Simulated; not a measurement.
Task: energies of removing a hydrogen of CH6BBrOSi, SMILES BO[SiH](C)Br, with the program, Python API. Give the script and its output. Settings (for the species named): Hartree-Fock, def2-SVPD basis, multiplicity 1.

```yaml
atoms:
  - { symbol: B, position_ang: [-0.9796, 1.6937, 1.0748] }
  - { symbol: O, position_ang: [-0.9993, 0.2917, 0.8342] }
  - { symbol: Si, position_ang: [0.1937, 0.0340, -0.3627] }
  - { symbol: C, position_ang: [0.7407, -1.7702, -0.3791] }
  - { symbol: Br, position_ang: [-0.5310, 0.6212, -2.4081] }
  - { symbol: H, position_ang: [-0.3662, 2.2345, 1.9149] }
  - { symbol: H, position_ang: [-1.7324, 2.4235, 0.4374] }
  - { symbol: H, position_ang: [1.4821, 0.8155, -0.0353] }
  - { symbol: H, position_ang: [1.0496, -2.0665, 0.6643] }
  - { symbol: H, position_ang: [1.4533, -1.9581, -1.1158] }
  - { symbol: H, position_ang: [-0.2455, -2.3762, -0.6040] }
```

`bde.py`
```python
"""X-H bond energies and deprotonation of CH6BBrOSi without relaxation."""

import dft as az
from ase import Atoms


def single_point(molecule, charge=0, unpaired=0):
    calc = molecule.calculation().basis(gaussian="def2-SVPD").functional("hf")
    if charge:
        calc = calc.charge(charge)
    if unpaired:
        calc = calc.spin("collinear", total=unpaired)
    report = calc.run(threads=1).report
    if report["published_state_doubts"]:
        print("  doubts:", report["published_state_doubts"])
    return report["free_energy_ev"]

def without(molecule, index):
    rest = az.Crystal.molecule()
    for i, site in enumerate(molecule.cartesian_sites):
        if i != index:
            rest = rest.atom(site.symbol, site.position_ang)
    return rest

atoms = Atoms(["B", "O", "Si", "C", "Br", "H", "H", "H", "H", "H", "H"], positions=[
    (-0.9796, 1.6937, 1.0748),
    (-0.9993, 0.2917, 0.8342),
    (0.1937, 0.034, -0.3627),
    (0.7407, -1.7702, -0.3791),
    (-0.531, 0.6212, -2.4081),
    (-0.3662, 2.2345, 1.9149),
    (-1.7324, 2.4235, 0.4374),
    (1.4821, 0.8155, -0.0353),
    (1.0496, -2.0665, 0.6643),
    (1.4533, -1.9581, -1.1158),
    (-0.2455, -2.3762, -0.604),
])
system = az.Crystal.molecule_from_ase(atoms)

whole = single_point(system, 0)
hydrogen = single_point(az.Crystal.molecule().atom("H", (0, 0, 0)), 0, 1)
print(f"E(molecule) = {whole:.5f} eV, E(H) = {hydrogen:.5f} eV")
for index in [6, 7, 10]:
    radical = single_point(without(system, index), 0, 1)
    print(f"H{index}: homolysis {96.485332 * (radical + hydrogen - whole):.1f} kJ/mol")
    anion = single_point(without(system, index), -1)
    print(f"H{index}: loss of a proton {96.485332 * (anion - whole):.1f} kJ/mol")
```

`python bde.py` gives:
```text
E(molecule) = -81684.76800 eV, E(H) = -13.58606 eV
H6: homolysis 358.6 kJ/mol
H6: loss of a proton 1804.8 kJ/mol
H7: homolysis 308.9 kJ/mol
H7: loss of a proton 1609.3 kJ/mol
H10: homolysis 355.0 kJ/mol
H10: loss of a proton 1679.6 kJ/mol
```

What to keep in mind:
- The settings weren't tested for convergence.
- The geometry is a force-field or estimated start, not a minimum of this method, and the basis set is short of its limit. All parts are taken at fixed geometry, without zero-point energy.
- Hartree-Fock leaves correlation out, so bond, atomisation and ionisation energies come out well too low.
- The spin-orbit lowering of heavy atoms is left out.
- It ran for 62 s on 1 thread of Intel(R) Xeon(R) Platinum 8259CL CPU @ 2.50GHz (Skylake/Cascade Lake), on a shared host, peak memory 0.7 GiB.

(Lines on the test bed's own set-up are left out of the output.)
